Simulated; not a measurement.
**Cl2FSn: vertical spin-state energies in Python**

Which spin state of Cl2FSn lies lowest at this geometry? Wanted for Cl2FSn: vertical spin-state energies.

Computed with an electronic-structure code, driven from Python. Level of theory: r2SCAN/def2-TZVP.

### 1 The structure

Bond lengths: F1–Sn2 1.939 Å, Sn2–Cl3 2.328 Å, Sn2–Cl4 2.347 Å. Angles: F1–Sn2–Cl3 107.4°, F1–Sn2–Cl4 112.5°, Cl3–Sn2–Cl4 107.6°.

No structure file is read: the coordinates are typed or built in the script.

### 2 Script

The input, spin_cl2fsn.py:

```python
# -*- coding: utf-8 -*-
import dft

geometry_ang = [
    ("F", [-1.376, -0.993, 0.922]),
    ("Sn", [-0.0641, 0.3464, 0.4289]),
    ("Cl", [2.001, -0.7199, 0.2957]),
    ("Cl", [-0.5054, 1.3062, -1.667]),
]
molecule = dft.Crystal.molecule()
for symbol, xyz in geometry_ang:
    molecule = molecule.atom(symbol, xyz)

calc = molecule.calculation().basis(gaussian="def2-TZVP").functional("r2SCAN")
found = {}
for unpaired in [1, 3]:
    data = calc.spin("collinear", total=unpaired).run(threads=1, backend="cpu").report
    s = unpaired / 2
    found[unpaired] = data["free_energy_ev"]
    print(f"2S+1 = {unpaired + 1}: E = {found[unpaired]:.5f} eV, <S^2> = {abs(data['mean_field']['state']['spin_squared']):.3f} (pure state {s * (s + 1):.2f})")
lowest = min(found, key=found.get)
for unpaired, e in found.items():
    print(f"multiplicity {unpaired + 1}: {96.485332 * (e - found[lowest]):.1f} kJ/mol above the lowest")
```

### 3 What the engine is handed

The package turns the script's settings into the engine's input (first run):

```yaml
crystal:
  periodic: [false, false, false]
  atoms:
    - { symbol: F, position_ang: [-1.376, -0.993, 0.922] }
    - { symbol: Sn, position_ang: [-0.0641, 0.3464, 0.4289] }
    - { symbol: Cl, position_ang: [2.001, -0.7199, 0.2957] }
    - { symbol: Cl, position_ang: [-0.5054, 1.3062, -1.667] }
basis:
  gaussian:
    orbitals: def2-TZVP
hamiltonian:
  xc: r2scan
magnetization:
  spin_polarized: true
  initial_magnetization: 1.0
```

### 4 Running it

Command:

```
> python spin_cl2fsn.py
```

Log:

```text
2S+1 = 2: E = -33598.07448 eV, <S^2> = 0.754 (pure state 0.75)
2S+1 = 4: E = -33591.79612 eV, <S^2> = 3.758 (pure state 3.75)
multiplicity 2: 0.0 kJ/mol above the lowest
multiplicity 4: 605.8 kJ/mol above the lowest
```

Run time: 2.1 min. Hardware: 1 thread of Arm Neoverse V1, shared host; peak memory 0.49 GiB.

### 5 Inputs of later runs

The engine's inputs for the other runs:

Run 2, against run 1:

```diff
@@ -15 +15 @@
-  initial_magnetization: 1.0
+  initial_magnetization: 3.0
```

Lines on the test bed's own set-up are left out of the output.

A comment line of the script is reworded here; the code is as run.

### 6 What each run gave

The 2 runs, in the order started:

```
run  2S+1  energy from run 1 (eV)  <S²>  SCF cycles  CPU time (s)
  1     2                  0.0000  0.75          19            17
  2     4                  6.2784  3.76         131           110
```

### 7 Results

| quantity | value |
| --- | --- |
| runs compared | 2 |
| lowest | run 1 (2S+1 = 2) |
| next above it by | 6.278 eV |

**Reading.** In order: multiplicity 2 (+0.00 eV) and multiplicity 4 (+6.28 eV), all at the one geometry. What to keep in mind:
- The geometry is a force-field or estimated start, not a minimum of this method, and the basis set is short of its limit. All parts are taken at fixed geometry, without zero-point energy.
- def2 sets replace the cores of elements past krypton by effective core potentials.
- The species is open-shell (spin multiplicity 2).
- Spin-orbit coupling, which mixes and shifts the spin states of heavy atoms, is left out.
